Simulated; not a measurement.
# Zr2H2Pd: a trial structure relaxed, part 2 of 4

Aim: relax Zr2H2Pd from this start, Rb2PdC2 type (P-3m1, No. 164), and see where it ends.

DFT PBE, scalar-relativistic, plane waves, PAW.

## (3) A loose first relaxation

File input.yaml:

```yaml
crystal:
  lattice:
    - [4.3650377495, 0.0, 0.0]
    - [-2.1825188747, 3.7802335795, 0.0]
    - [0.0, 0.0, 4.3085819572]
  atoms:
    - { symbol: Zr, position: [0.3333333333, 0.6666666667, 0.2775] }
    - { symbol: Zr, position: [0.6666666667, 0.3333333333, 0.7225] }
    - { symbol: H, position: [0.0, 0.0, 0.3809] }
    - { symbol: H, position: [0.0, 0.0, 0.6191] }
    - { symbol: Pd, position: [0.0, 0.0, 0.0] }
basis:
  ecutwfc: 420
kpoints:
  mp_grid: { grid: [6, 6, 4] }
hamiltonian:
  xc: pbe
scf:
  occupations: { method: gaussian, width: 0.1 }
  lower_state_search: "off"
output:
  forces: true
  stress: true
  eigenvalues: true
relax:
  adjacent_minimum: "off"
  f_tol: 0.04
  max_steps: 70
  cell: { stress_tol: 0.4 }
```

The run is started by

```bash
$ dft run input.yaml --threads 1 --pin off --max-ram 2560MiB --backend cpu --events-out ev --progress --plain --runs-dir out
```

Log:

```text
Warning: RAYON_NUM_THREADS=1 ignored (pool sized by the plan → 1); use --threads N
Engine: dft, aarch64-unknown-linux-gnu
Pseudopotentials: kind: paw
Pseudopotential: Zr, paw, valence charge 12, recommended cutoff 420 eV (normal), Zr.paw
Pseudopotential: H, paw, valence charge 1, recommended cutoff 420 eV (normal), H.paw
Pseudopotential: Pd, paw, valence charge 18, recommended cutoff 420 eV (normal), Pd.paw
Functional definition: PBE
  parameter kappa = 0.804
  parameter beta = 0.06672455060314922
  exchange = pbe_x(kappa = kappa, mu = beta*pi^2/3)
  correlation = pbe_c(beta = beta)
Crystal: 5 atoms, lattice volume = 71.095 Å³
Basis set: ecut = 420 eV, 1389 PW (Γ), exchange–correlation on 60×60×60 points (8 copies of the dense FFT grid, shifted against one another)
Bands: 27, of which v1, the nominal top of the filled ones, is band 22 counted from 1 (21 counted from 0)
Symmetry: 12 space group operations
Space group: P-3m1 (ITA 164), of the structure as read, at distance tolerance 4.1e-5 Å
k-points: 24 of 144
Non-local potential: Zr, projectors of the file, l = 0: 3, l = 1: 2, l = 2: 2, l = 3: 2
Non-local potential: H, projectors of the file, l = 0: 2, l = 1: 1
Non-local potential: Pd, projectors of the file, l = 0: 2, l = 1: 2, l = 2: 2, l = 3: 1
PAW form: soft (Blöchl's): semilocal exchange-correlation on the pseudo side does not see the compensation charge
PAW one-centre angular grid: Zr, 590 points (default); XC on 64 Gauss nodes
PAW one-centre angular grid: H, 110 points (default); XC on 64 Gauss nodes
PAW one-centre angular grid: Pd, 590 points (default); XC on 64 Gauss nodes
Initial density: superposition of atomic densities (neutral atoms: chi_scale 0, normalization atom), corrected by the library's trained network
Initial wavefunctions: pseudopotential atomic-orbital guess
Functional: x = pbe(κ = 0.804, μ = 0.2195149727645171), c = pbe(β = 0.06672455060314922)
SCF iter   1: F=—  HF=-15370.974281 eV  |F-HF|=—  |Δ(HF+E_count)|=         —  Δρ=6.41e-3  dr2=1.95e-2  ethr=1.77e-3  ⟨swp⟩=4.7  Hψ=2370  notcnv=0
preconditioner: auto → Kerker (q_TF=auto, 2.519 Å⁻¹)  [metal: Δε(μ)=0.040 eV  Ē_g=5.043 eV  σ=0.100 eV  W_gap=0.22  n_scr=20 (ndim 8)  ℏωp=19.7 eV  f_vac=0.000  D(μ)=5.65/eV (n_scr^D=70)]
SCF iter   2: F=—  HF=-15370.973069 eV  |F-HF|=—  |Δ(HF+E_count)|=   1.21e-3  Δρ=3.68e-3  dr2=8.69e-3  ethr=4.44e-5  ⟨swp⟩=1.6  Hψ=894  notcnv=0
SCF iter   3: F=—  HF=-15370.972339 eV  |F-HF|=—  |Δ(HF+E_count)|=   7.31e-4  Δρ=2.25e-3  dr2=4.49e-3  ethr=1.98e-5  ⟨swp⟩=2.0  Hψ=878  notcnv=0
SCF iter   4: F=—  HF=-15370.971688 eV  |F-HF|=—  |Δ(HF+E_count)|=   6.50e-4  Δρ=4.75e-4  dr2=1.61e-4  ethr=1.02e-5  ⟨swp⟩=2.0  Hψ=797  notcnv=0
SCF iter   5: F=—  HF=-15370.971682 eV  |F-HF|=—  |Δ(HF+E_count)|=   6.45e-6  Δρ=8.42e-5  dr2=5.28e-6  ethr=3.65e-7  ⟨swp⟩=2.0  Hψ=887  notcnv=0
SCF iter   6: F=—  HF=-15370.971686 eV  |F-HF|=—  |Δ(HF+E_count)|=   4.16e-6  Δρ=2.40e-5  dr2=6.34e-7  ethr=1.20e-8  ⟨swp⟩=2.0  Hψ=849  notcnv=0
SCF iter   7: F=-15370.971686 eV  HF=-15370.971686 eV  |F-HF|=1.75e-9  |Δ(HF+E_count)|=   4.64e-8  Δρ=3.66e-6  dr2=1.07e-8  ethr=2.27e-10  ⟨swp⟩=4.5  Hψ=2430  notcnv=0
SCF 1 converged in 7 iterations: F = -15370.971686 eV  dr2 = 1.07e-8
relax step   1: F+E_penalty+E_count = -15370.97168613 eV  Δ(F+E_penalty+E_count) = +0.000e0 eV  max|allowed force component| = 7.200e-1 eV/Å  Δτ_max = 0.0000 Å  P = +3.842 GPa  Ω = 71.095 Å³  (7 SCF iters, dr2 threshold 1.00e-7 eV, accepted)
Crystal: 5 atoms, lattice volume = 73.826 Å³
Basis set: ecut = 420 eV, 1461 PW (Γ), exchange–correlation on 60×60×60 points (8 copies of the dense FFT grid, shifted against one another)
Initial density: handed on by an earlier stage of this run
Initial wavefunctions: those handed on with the density
iter 1 solved again at ethr=9.10e-4 eV; its pass at ethr=3.10e-3 eV (dr2=4.00e-1 eV) is discarded
SCF iter   1: F=—  HF=-15371.378115 eV  |F-HF|=—  |Δ(HF+E_count)|=         —  Δρ=1.54e-2  dr2=4.03e-1  ethr=9.10e-4  ⟨swp⟩=1.0  Hψ=3552  notcnv=0
preconditioner: auto → Kerker (q_TF=auto, 2.503 Å⁻¹)  [metal: Δε(μ)=0.025 eV  Ē_g=5.126 eV  σ=0.100 eV  W_gap=0.14  n_scr=20 (ndim 8)  ℏωp=19.3 eV  f_vac=0.000  D(μ)=4.75/eV (n_scr^D=58)]
SCF iter   2: F=—  HF=-15371.325532 eV  |F-HF|=—  |Δ(HF+E_count)|=   5.26e-2  Δρ=8.96e-3  dr2=6.75e-2  ethr=9.10e-4  ⟨swp⟩=2.0  Hψ=939  notcnv=0
SCF iter   3: F=—  HF=-15371.314341 eV  |F-HF|=—  |Δ(HF+E_count)|=   1.12e-2  Δρ=3.99e-3  dr2=2.85e-2  ethr=1.53e-4  ⟨swp⟩=2.2  Hψ=1002  notcnv=0
SCF iter   4: F=—  HF=-15371.309436 eV  |F-HF|=—  |Δ(HF+E_count)|=   4.90e-3  Δρ=6.87e-4  dr2=2.67e-4  ethr=6.49e-5  ⟨swp⟩=2.0  Hψ=874  notcnv=0
SCF iter   5: F=—  HF=-15371.309382 eV  |F-HF|=—  |Δ(HF+E_count)|=   5.45e-5  Δρ=1.48e-4  dr2=2.64e-5  ethr=6.07e-7  ⟨swp⟩=2.4  Hψ=893  notcnv=0
SCF iter   6: F=—  HF=-15371.309379 eV  |F-HF|=—  |Δ(HF+E_count)|=   2.22e-6  Δρ=3.41e-5  dr2=1.64e-6  ethr=6.00e-8  ⟨swp⟩=2.2  Hψ=739  notcnv=0
SCF iter   7: F=-15371.309379 eV  HF=-15371.309379 eV  |F-HF|=4.72e-8  |Δ(HF+E_count)|=   2.47e-7  Δρ=1.10e-5  dr2=9.66e-8  ethr=1.14e-9  ⟨swp⟩=5.5  Hψ=2656  notcnv=0
SCF 2 converged in 7 iterations: F = -15371.309379 eV  dr2 = 9.66e-8
relax step   2: F+E_penalty+E_count = -15371.30937903 eV  Δ(F+E_penalty+E_count) = -3.377e-1 eV  max|allowed force component| = 5.333e-1 eV/Å  Δτ_max = 0.0805 Å  P = +0.678 GPa  Ω = 73.826 Å³  energy of the carried Pulay correction = -1.451e-3 eV  (7 SCF iters, dr2 threshold 5.00e-7 eV, accepted)
Crystal: 5 atoms, lattice volume = 74.415 Å³
Basis set: ecut = 420 eV, 1473 PW (Γ), exchange–correlation on 60×60×60 points (8 copies of the dense FFT grid, shifted against one another)
iter 1 solved again at ethr=7.74e-5 eV; its pass at ethr=3.10e-3 eV (dr2=3.41e-2 eV) is discarded
SCF iter   1: F=—  HF=-15371.583190 eV  |F-HF|=—  |Δ(HF+E_count)|=         —  Δρ=6.30e-3  dr2=3.40e-2  ethr=7.74e-5  ⟨swp⟩=1.2  Hψ=3474  notcnv=0
preconditioner: auto → Kerker (q_TF=auto, 2.500 Å⁻¹)  [metal: Δε(μ)=0.021 eV  Ē_g=4.995 eV  σ=0.100 eV  W_gap=0.12  n_scr=20 (ndim 8)  ℏωp=19.3 eV  f_vac=0.000  D(μ)=4.71/eV (n_scr^D=52)]
SCF iter   2: F=—  HF=-15371.578126 eV  |F-HF|=—  |Δ(HF+E_count)|=   5.06e-3  Δρ=3.84e-3  dr2=1.31e-2  ethr=7.73e-5  ⟨swp⟩=1.0  Hψ=648  notcnv=0
SCF iter   3: F=—  HF=-15371.575967 eV  |F-HF|=—  |Δ(HF+E_count)|=   2.16e-3  Δρ=2.07e-3  dr2=4.19e-3  ethr=2.98e-5  ⟨swp⟩=2.0  Hψ=877  notcnv=0
SCF iter   4: F=—  HF=-15371.575337 eV  |F-HF|=—  |Δ(HF+E_count)|=   6.30e-4  Δρ=3.93e-4  dr2=9.61e-5  ethr=9.53e-6  ⟨swp⟩=2.0  Hψ=818  notcnv=0
SCF iter   5: F=—  HF=-15371.575278 eV  |F-HF|=—  |Δ(HF+E_count)|=   5.87e-5  Δρ=7.97e-5  dr2=7.68e-6  ethr=2.18e-7  ⟨swp⟩=2.3  Hψ=978  notcnv=0
SCF iter   6: F=-15371.575277 eV  HF=-15371.575277 eV  |F-HF|=8.64e-8  |Δ(HF+E_count)|=   6.23e-7  Δρ=1.90e-5  dr2=3.63e-7  ethr=1.14e-9  ⟨swp⟩=3.2  Hψ=2516  notcnv=0
SCF 3 converged in 6 iterations: F = -15371.575277 eV  dr2 = 3.63e-7
relax step   3: F+E_penalty+E_count = -15371.57527737 eV  Δ(F+E_penalty+E_count) = -2.659e-1 eV  max|allowed force component| = 3.586e-1 eV/Å  Δτ_max = 0.0524 Å  P = -0.209 GPa  Ω = 74.415 Å³  energy of the carried Pulay correction = -1.757e-3 eV  (6 SCF iters, dr2 threshold 5.00e-7 eV, accepted)
[... from here on, the SCF cycles and remarks between the steps are left out ...]
relax step   4: F+E_penalty+E_count = -15371.84040300 eV  Δ(F+E_penalty+E_count) = -2.651e-1 eV  max|allowed force component| = 2.489e-1 eV/Å  Δτ_max = 0.0584 Å  P = +0.919 GPa  Ω = 73.001 Å³  energy of the carried Pulay correction = -1.019e-3 eV  (6 SCF iters, dr2 threshold 5.00e-7 eV, accepted)
relax step   5: F+E_penalty+E_count = -15371.99971732 eV  Δ(F+E_penalty+E_count) = -1.593e-1 eV  max|allowed force component| = 3.835e-1 eV/Å  Δτ_max = 0.0365 Å  P = -1.925 GPa  Ω = 73.578 Å³  energy of the carried Pulay correction = -1.322e-3 eV  (7 SCF iters, dr2 threshold 5.00e-7 eV, accepted)
relax step   6: F+E_penalty+E_count = -15372.21785792 eV  Δ(F+E_penalty+E_count) = -2.181e-1 eV  max|allowed force component| = 1.197e-1 eV/Å  Δτ_max = 0.0598 Å  P = -0.443 GPa  Ω = 71.679 Å³  energy of the carried Pulay correction = -3.149e-4 eV  (6 SCF iters, dr2 threshold 5.00e-7 eV, accepted)
relax step   7: F+E_penalty+E_count = -15372.39022306 eV  Δ(F+E_penalty+E_count) = -1.724e-1 eV  max|allowed force component| = 8.838e-2 eV/Å  Δτ_max = 0.0378 Å  P = +0.708 GPa  Ω = 69.847 Å³  energy of the carried Pulay correction = +6.823e-4 eV  (6 SCF iters, dr2 threshold 5.00e-7 eV, accepted)
relax step   8: F+E_penalty+E_count = -15372.46267413 eV  Δ(F+E_penalty+E_count) = -7.245e-2 eV  max|allowed force component| = 2.694e-1 eV/Å  Δτ_max = 0.0424 Å  P = -0.246 GPa  Ω = 69.542 Å³  energy of the carried Pulay correction = +8.509e-4 eV  (6 SCF iters, dr2 threshold 5.00e-7 eV, accepted)
relax step   9: F+E_penalty+E_count = -15372.46301398 eV  Δ(F+E_penalty+E_count) = -3.398e-4 eV  max|allowed force component| = 2.764e-1 eV/Å  Δτ_max = 0.0628 Å  P = +0.233 GPa  Ω = 67.734 Å³  energy of the carried Pulay correction = +1.865e-3 eV  (6 SCF iters, dr2 threshold 5.00e-7 eV, rejected (line search))
relax step  10: F+E_penalty+E_count = -15372.47989938 eV  Δ(F+E_penalty+E_count) = -1.723e-2 eV  max|allowed force component| = 8.230e-2 eV/Å  Δτ_max = 0.0310 Å  P = +0.083 GPa  Ω = 68.769 Å³  energy of the carried Pulay correction = +1.281e-3 eV  (9 SCF iters, accepted)
relax step  11: F+E_penalty+E_count = -15372.48064655 eV  Δ(F+E_penalty+E_count) = -7.472e-4 eV  max|allowed force component| = 8.100e-3 eV/Å  Δτ_max = 0.0166 Å  P = -0.960 GPa  Ω = 69.149 Å³  energy of the carried Pulay correction = +1.069e-3 eV  (6 SCF iters, dr2 threshold 4.23e-7 eV, accepted)
relax step  12: F+E_penalty+E_count = -15372.48217892 eV  Δ(F+E_penalty+E_count) = -1.532e-3 eV  max|allowed force component| = 2.268e-2 eV/Å  Δτ_max = 0.0039 Å  P = +0.201 GPa  Ω = 68.564 Å³  energy of the carried Pulay correction = +1.396e-3 eV  (6 SCF iters, dr2 threshold 5.00e-7 eV, accepted)
relax step  13: F+E_penalty+E_count = -15372.81371392 eV  Δ(F+E_penalty+E_count) = -3.315e-1 eV  max|allowed force component| = 1.085e-1 eV/Å  Δτ_max = 0.0000 Å  P = +5.367 GPa  Ω = 68.564 Å³  stress off target by 1.50e1 GPa  SCF on the basis re-selected at this cell (its energy is not comparable with the rows above)  (7 SCF iters)
relax step  14: F+E_penalty+E_count = -15372.99638929 eV  Δ(F+E_penalty+E_count) = -1.827e-1 eV  max|allowed force component| = 2.167e-1 eV/Å  Δτ_max = 0.0664 Å  P = +5.772 GPa  Ω = 68.510 Å³  energy of the carried Pulay correction = -2.492e-4 eV  (7 SCF iters, dr2 threshold 5.00e-7 eV, accepted)
relax step  15: F+E_penalty+E_count = -15373.17126245 eV  Δ(F+E_penalty+E_count) = -1.749e-1 eV  max|allowed force component| = 1.317e-1 eV/Å  Δτ_max = 0.0114 Å  P = +3.153 GPa  Ω = 69.755 Å³  energy of the carried Pulay correction = -1.156e-3 eV  (6 SCF iters, dr2 threshold 5.00e-7 eV, accepted)
relax step  16: F+E_penalty+E_count = -15373.31195683 eV  Δ(F+E_penalty+E_count) = -1.407e-1 eV  max|allowed force component| = 8.922e-2 eV/Å  Δτ_max = 0.0404 Å  P = +2.234 GPa  Ω = 70.160 Å³  energy of the carried Pulay correction = -1.642e-3 eV  (6 SCF iters, dr2 threshold 5.00e-7 eV, accepted)
relax step  17: F+E_penalty+E_count = -15373.41026830 eV  Δ(F+E_penalty+E_count) = -9.831e-2 eV  max|allowed force component| = 1.665e-1 eV/Å  Δτ_max = 0.0507 Å  P = +1.374 GPa  Ω = 70.676 Å³  energy of the carried Pulay correction = -2.180e-3 eV  (6 SCF iters, dr2 threshold 5.00e-7 eV, accepted)
relax step  18: F+E_penalty+E_count = -15373.47009193 eV  Δ(F+E_penalty+E_count) = -5.982e-2 eV  max|allowed force component| = 1.188e-1 eV/Å  Δτ_max = 0.0546 Å  P = +1.220 GPa  Ω = 70.727 Å³  energy of the carried Pulay correction = -2.484e-3 eV  (6 SCF iters, dr2 threshold 5.00e-7 eV, accepted)
relax step  19: F+E_penalty+E_count = -15373.48005610 eV  Δ(F+E_penalty+E_count) = -9.964e-3 eV  max|allowed force component| = 1.517e-1 eV/Å  Δτ_max = 0.0405 Å  P = +0.332 GPa  Ω = 71.095 Å³  energy of the carried Pulay correction = -2.933e-3 eV  (6 SCF iters, dr2 threshold 5.00e-7 eV, accepted)
relax step  20: F+E_penalty+E_count = -15373.48366036 eV  Δ(F+E_penalty+E_count) = -3.604e-3 eV  max|allowed force component| = 2.411e-2 eV/Å  Δτ_max = 0.0166 Å  P = -0.321 GPa  Ω = 71.426 Å³  energy of the carried Pulay correction = -3.062e-3 eV  (6 SCF iters, dr2 threshold 5.00e-7 eV, accepted)
relax step  21: F+E_penalty+E_count = -15373.48409572 eV  Δ(F+E_penalty+E_count) = -4.354e-4 eV  max|allowed force component| = 1.810e-3 eV/Å  Δτ_max = 0.0013 Å  P = +0.008 GPa  Ω = 71.262 Å³  energy of the carried Pulay correction = -2.960e-3 eV  (6 SCF iters, dr2 threshold 5.00e-7 eV, accepted)
relax step  22: F+E_penalty+E_count = -15373.51950668 eV  Δ(F+E_penalty+E_count) = -3.541e-2 eV  max|allowed force component| = 3.139e-2 eV/Å  Δτ_max = 0.0000 Å  P = +0.721 GPa  Ω = 71.262 Å³  stress off target by 2.02e0 GPa  SCF on the basis re-selected at this cell (its energy is not comparable with the rows above)  (6 SCF iters)
relax step  23: F+E_penalty+E_count = -15373.52655958 eV  Δ(F+E_penalty+E_count) = -7.053e-3 eV  max|allowed force component| = 6.685e-3 eV/Å  Δτ_max = 0.0125 Å  P = +0.171 GPa  Ω = 71.581 Å³  energy of the carried Pulay correction = -2.371e-4 eV  (6 SCF iters, dr2 threshold 5.00e-7 eV, accepted)
relax step  24: F+E_penalty+E_count = -15373.52805318 eV  Δ(F+E_penalty+E_count) = -1.494e-3 eV  max|allowed force component| = 8.680e-3 eV/Å  Δτ_max = 0.0099 Å  P = +0.057 GPa  Ω = 71.641 Å³  energy of the carried Pulay correction = -3.156e-4 eV  (6 SCF iters, dr2 threshold 5.00e-7 eV, accepted)
Basis set: ecut = 420 eV, 1429 PW (Γ), exchange–correlation on 48×48×100 points (8 copies of the dense FFT grid, shifted against one another)
iter 1 solved again at ethr=1.73e-7 eV; its pass at ethr=3.10e-3 eV (dr2=7.61e-5 eV) is discarded
SCF iter   1: F=—  HF=-15373.528351 eV  |F-HF|=—  |Δ(HF+E_count)|=         —  Δρ=1.24e-4  dr2=4.94e-7  ethr=1.73e-7  ⟨swp⟩=3.0  Hψ=3944  notcnv=0
preconditioner: auto → Kerker (q_TF=auto, 2.515 Å⁻¹)  [metal: Δε(μ)=0.090 eV  Ē_g=4.712 eV  σ=0.100 eV  W_gap=0.47  n_scr=22 (ndim 8)  ℏωp=19.6 eV  f_vac=0.000  D(μ)=1.85/eV (n_scr^D=10)]
SCF iter   2: F=—  HF=-15373.528365 eV  |F-HF|=—  |Δ(HF+E_count)|=   1.37e-5  Δρ=6.32e-5  dr2=1.30e-7  ethr=1.12e-9  ⟨swp⟩=2.0  Hψ=1138  notcnv=0
iter 3 did not close the SCF: its close was put off for the readings that it lacked (scf_convergence_deferred on its scf_iter line)
SCF iter   3: F=-15373.528374 eV  HF=-15373.528374 eV  |F-HF|=4.63e-9  |Δ(HF+E_count)|=   9.01e-6  Δρ=2.80e-6  dr2=2.37e-9  ethr=2.95e-10  ⟨swp⟩=2.0  Hψ=873  notcnv=0
iter 4 did not close the SCF: its close was put off for the readings that it lacked (scf_convergence_deferred on its scf_iter line)
SCF iter   4: F=-15373.528374 eV  HF=-15373.528374 eV  |F-HF|=5.97e-10  |Δ(HF+E_count)|=   5.60e-9  Δρ=7.38e-7  dr2=1.03e-9  ethr=5.39e-12  ⟨swp⟩=2.0  Hψ=1038  notcnv=0
iter 5 did not close the SCF: its close was put off for the readings that it lacked (scf_convergence_deferred on its scf_iter line)
SCF iter   5: F=-15373.528374 eV  HF=-15373.528374 eV  |F-HF|=1.16e-10  |Δ(HF+E_count)|=  1.31e-10  Δρ=2.63e-7  dr2=2.14e-10  ethr=2.34e-12  ⟨swp⟩=1.0  Hψ=649  notcnv=0
SCF iter   6: F=-15373.528374 eV  HF=-15373.528374 eV  |F-HF|=1.09e-11  |Δ(HF+E_count)|=  2.55e-11  Δρ=7.49e-8  dr2=5.34e-12  ethr=1.00e-12  ⟨swp⟩=2.0  Hψ=1812  notcnv=0
SCF 25 converged in 6 iterations: F = -15373.528374 eV  dr2 = 5.34e-12
relax step  25: F+E_penalty+E_count = -15373.52837380 eV  Δ(F+E_penalty+E_count) = -3.206e-4 eV  max|allowed force component| = 8.579e-3 eV/Å  Δτ_max = 0.0000 Å  P = +0.056 GPa  Ω = 71.641 Å³  stress off target by 1.03e-1 GPa  SCF on the basis re-selected at this cell (its energy is not comparable with the rows above)  (6 SCF iters)
basis re-selected at this cell: Δ(F+E_penalty+E_count) = -3.206e-4 eV, ΔP = -0.001 GPa vs the last step (what re-selecting the basis moved, of the pressure what is left beyond the Pulay correction that the steps carried, after the strain that the cell walked since its last selection, with what the two solves' SCF thresholds leave and, on support functions, any second-order correction that the steps lacked; it is no measure of the basis error at this ecutwfc). The dense FFT grid was sized anew with the basis: this SCF ran on 24×24×50 points, the steps before it on 24×24×48, so part of this shift can come from that change (see relax.cell in the input reference). This SCF's stress stands 1.03e-1 GPa from its target on what of the cell is left free (relax.cell.stress_tol is 4.00e-1 GPa) and its largest allowed force component is 8.58e-3 eV/Å (relax.f_tol is 4.00e-2 eV/Å): within both
SCF converged after 6 iterations
Free energy (F): -15373.528374 eV
Harris-Foulkes:  -15373.528374 eV  (|F-HF|=1.09e-11)
Internal energy: -15373.519106 eV  (E = F + TS)
E sigma→0 (E₀):  -15373.523740 eV
Entropy (-TS):   -0.009268 eV (-1.854 meV/atom)
Fermi energy:    13.218619 eV
--- Per-component energies (eV) ---
  E_band       = -467.611668
  E_kinetic    = 1207.291719
  E_local      = -3974.445849  (includes V_loc(G=0)·N_el)
  E_nonlocal   = 378.910299
  E_hartree    = 1514.800288
  E_xc         = -510.294167
  E_vxc        = -617.087469  (∫ρ·V_xc dr)
  E_paw        = -9659.385896  (= ΣΔE_a)
  E_vpaw       = -491.878766  (= ΣTr[D̂ρ^β])
  E_aug_tail   = -0.002228  (compensation charges beyond the density's cutoff)
  E_ewald      = -4330.393273
  E_smearing   = -0.009268  (= −TS)
  E_closure    = 0.000000  (closes the sum)
  Σ components = -15373.528374   (vs F -15373.528374, Δ=0.00e0)
--- Forces (eV/Å), atoms counted from 1 ---
  atom   1  Zr    -0.00000000     0.00000000     0.00857882
  atom   2  Zr     0.00000000    -0.00000000    -0.00857882
  atom   3  H     -0.00000000     0.00000000    -0.00398882
  atom   4  H      0.00000000    -0.00000000     0.00398882
  atom   5  Pd     0.00000000    -0.00000000     0.00000000
  max |Σ_I F_I| component: 1.88e-17 eV/Å
--- Stress (GPa, compression-positive) ---
        0.033009       0.000000      -0.000000
        0.000000       0.033009       0.000000
       -0.000000       0.000000       0.103259
  P = ⅓ Tr σ = 0.0564 GPa (0.564 kbar)
--- Band table (eV; the first three rows and the last of 24) ---
  k-point 0: bands = ["-71.1695", "-37.1837", "-36.7676", "-36.7676", "-35.7664", "-35.6848", "-14.0305", "-13.5594", "-13.5594", "-13.5543", "-13.4736", "-13.4736", "4.7796", "6.5235", "8.9660", "10.4825", "10.4825", "10.7215", "10.7215", "11.2130", "13.2570", "13.7114", "13.7114", "13.7858", "14.2165", "14.2165", "16.0327"]
  k-point 1: bands = ["-71.1695", "-37.1837", "-36.7676", "-36.7676", "-35.7649", "-35.6863", "-14.0265", "-13.5591", "-13.5591", "-13.5588", "-13.4739", "-13.4739", "4.9308", "6.2630", "8.9941", "10.5062", "10.5062", "10.7153", "10.7153", "11.3415", "13.1331", "13.7401", "13.7401", "13.9700", "14.0776", "14.0776", "15.9304"]
  k-point 2: bands = ["-71.1695", "-37.1838", "-36.7676", "-36.7676", "-35.7633", "-35.6879", "-14.0224", "-13.5633", "-13.5588", "-13.5588", "-13.4742", "-13.4742", "5.1596", "5.9349", "9.0064", "10.5307", "10.5307", "10.7091", "10.7091", "11.5690", "12.7852", "13.7520", "13.7520", "13.9718", "13.9718", "14.3451", "15.8541"]
  k-point 23: bands = ["-71.1677", "-37.1777", "-36.7871", "-36.7871", "-35.6694", "-35.6694", "-13.9672", "-13.9330", "-13.9330", "-13.7969", "-13.6055", "-13.6055", "6.0828", "7.7495", "9.8389", "9.8389", "10.4958", "10.4958", "11.8559", "12.4267", "12.4402", "12.4402", "13.6082", "13.6082", "15.1962", "16.5936", "16.5936"]
--- Relaxed structure (22 steps of the walk, 21 accepted, 3 SCFs on fresh bases) ---
  F+E_penalty+E_count = -15373.52837380 eV   max|allowed force component| = 8.579e-3 eV/Å   (the final SCF, on the basis selected at the relaxed cell)
  cell:  # Å, volume = 71.6410 Å³
    - [3.3853620795301795, -2.2388617234689696e-11, 3.6413976568620465e-17]
    - [-1.6926810397457006, 2.9318095618928446, 1.456559062761503e-16]
    - [3.5943011594289084e-17, 1.8676536677028386e-16, 7.218062065896328]
  atoms:
    - { symbol: Zr, position: [0.33333333333333337, 0.6666666666666669, 0.32780377417666856] }
    - { symbol: Zr, position: [0.6666666666666669, 0.33333333333333337, 0.6721962258233314] }
    - { symbol: H, position: [-1.0196622347941686e-17, -1.529493352195146e-17, 0.24133034359387853] }
    - { symbol: H, position: [1.0196622347941689e-17, 1.529493352195147e-17, 0.7586696564061217] }
    - { symbol: Pd, position: [-3.189506588708909e-34, 3.895351717219469e-35, -6.039307688268316e-19] }
```

It took 63 s on 1 thread of Arm Neoverse V2, shared host; peak memory 0.37 GiB.

Relaxation path:

| step | E - E(step 1) (eV/cell) | largest force component (eV/Å) | pressure (GPa) | volume (Å³) |
| --- | --- | --- | --- | --- |
| 1 | 0.0000 | 0.7200 | 3.84 | 71.10 |
| 2 | -0.3377 | 0.5333 | 0.68 | 73.83 |
| 3 | -0.6036 | 0.3586 | -0.21 | 74.41 |
| 4 | -0.8687 | 0.2489 | 0.92 | 73.00 |
| 5 | -1.0280 | 0.3835 | -1.92 | 73.58 |
| 6 | -1.2462 | 0.1197 | -0.44 | 71.68 |
| 7 | -1.4185 | 0.0884 | 0.71 | 69.85 |
| 8 | -1.4910 | 0.2694 | -0.25 | 69.54 |
| 9 | -1.4913 | 0.2764 | 0.23 | 67.73 |
| 10 | -1.5082 | 0.0823 | 0.08 | 68.77 |
| 11 | -1.5090 | 0.0081 | -0.96 | 69.15 |
| 12 | -1.5105 | 0.0227 | 0.20 | 68.56 |
| 13 | -1.8420 | 0.1085 | 5.37 | 68.56 |
| 14 | -2.0247 | 0.2167 | 5.77 | 68.51 |
| 15 | -2.1996 | 0.1317 | 3.15 | 69.75 |
| 16 | -2.3403 | 0.0892 | 2.23 | 70.16 |
| 17 | -2.4386 | 0.1665 | 1.37 | 70.68 |
| 18 | -2.4984 | 0.1188 | 1.22 | 70.73 |
| 19 | -2.5084 | 0.1517 | 0.33 | 71.10 |
| 20 | -2.5120 | 0.0241 | -0.32 | 71.43 |
| 21 | -2.5124 | 0.0018 | 0.01 | 71.26 |
| 22 | -2.5478 | 0.0314 | 0.72 | 71.26 |
| 23 | -2.5549 | 0.0067 | 0.17 | 71.58 |
| 24 | -2.5564 | 0.0087 | 0.06 | 71.64 |
| 25 | -2.5567 | 0.0086 | 0.06 | 71.64 |

Step 1 is the start. Steps 13, 22, 25 each repeat the geometry before them on a plane-wave basis chosen anew, so the energy can jump there without any move. Step 9 was tried and not accepted.

|  | before | after | change |
| --- | --- | --- | --- |
| a (Å) | 4.365 | 3.385 | -22.4 % |
| b (Å) | 4.365 | 3.385 | -22.4 % |
| c (Å) | 4.309 | 7.218 | +67.5 % |
| volume (Å³/atom) | 14.22 | 14.33 | +0.8 % |
| shortest distance (Å) | 1.026 | 1.742 | +69.7 % |
| space group (0.01 Å) | P-3m1 | P-3m1 | same |

Forces and stress were held to the start's 12 operations: a distortion of lower symmetry was not tested.

[end of part 2 of 4]
